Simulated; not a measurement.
I need energies of removing a hydrogen of CH4N2Te, SMILES N=C(N)[TeH]. Use the program's Python interface. Use (for the species named): r2scan0, def2-SVPD basis, multiplicity 1.

Contents of `ch4n2te.xyz`:
```text
8

N    -0.87170    1.15950   -0.08270
C    -0.11490    0.19860   -0.19890
N     1.24610    0.37820    0.05020
Te   -0.77190   -1.69770   -0.75870
H    -1.93900    1.08640   -0.29970
H     1.65500    1.32680    0.33850
H     1.96070   -0.42970   -0.01350
H    -1.07220   -2.07920    0.90910
```

Script `bde_ch4n2te.py`:
```python
import dft as az


def energy(molecule, charge=0, unpaired=0):
    calc = molecule.calculation().basis(gaussian="def2-SVPD").functional("r2scan0")
    if charge:
        calc = calc.charge(charge)
    if unpaired:
        calc = calc.spin("collinear", total=unpaired)
    report = calc.run().report
    if report["published_state_doubts"]:
        print("  doubts:", report["published_state_doubts"])
    return report["free_energy_ev"]

def without(molecule, index):
    rest = az.Crystal.molecule()
    for i, site in enumerate(molecule.cartesian_sites):
        if i != index:
            rest = rest.atom(site.symbol, site.position_ang)
    return rest


def main() -> None:
    geometry = az.Crystal.molecule_from_extxyz("ch4n2te.xyz")

    whole = energy(geometry, 0)
    hydrogen = energy(az.Crystal.molecule().atom("H", (0, 0, 0)), 0, 1)
    print(f"E(molecule) = {whole:.5f} eV, E(H) = {hydrogen:.5f} eV")
    for index in [4, 6, 7]:
        radical = energy(without(geometry, index), 0, 1)
        print(f"H{index}: homolysis {(radical + hydrogen - whole):.3f} eV")


if __name__ == "__main__":
    main()
```

```console
$ python bde_ch4n2te.py
E(molecule) = -11370.49892 eV, E(H) = -13.58464 eV
H4: homolysis 4.047 eV
H6: homolysis 4.821 eV
H7: homolysis 2.875 eV
```

Notes:
- Total energies depend on the basis set; only differences at equal settings carry meaning.
- The geometry is a force-field or estimated start, not a minimum of this method, and the basis set is short of its limit. All parts are taken at fixed geometry, without zero-point energy.
- def2 sets replace the cores of elements past krypton by effective core potentials.
- The expectation value of S² is noticeably off S(S+1) in at least one run, so that state is spin-contaminated.
- The spin-orbit lowering of heavy atoms is left out.
- Hardware and time: 110 s on 1 thread of Arm Neoverse V1, with other jobs on the host, peak memory 0.58 GiB.

(Lines on the test bed's own set-up are left out of the output.)
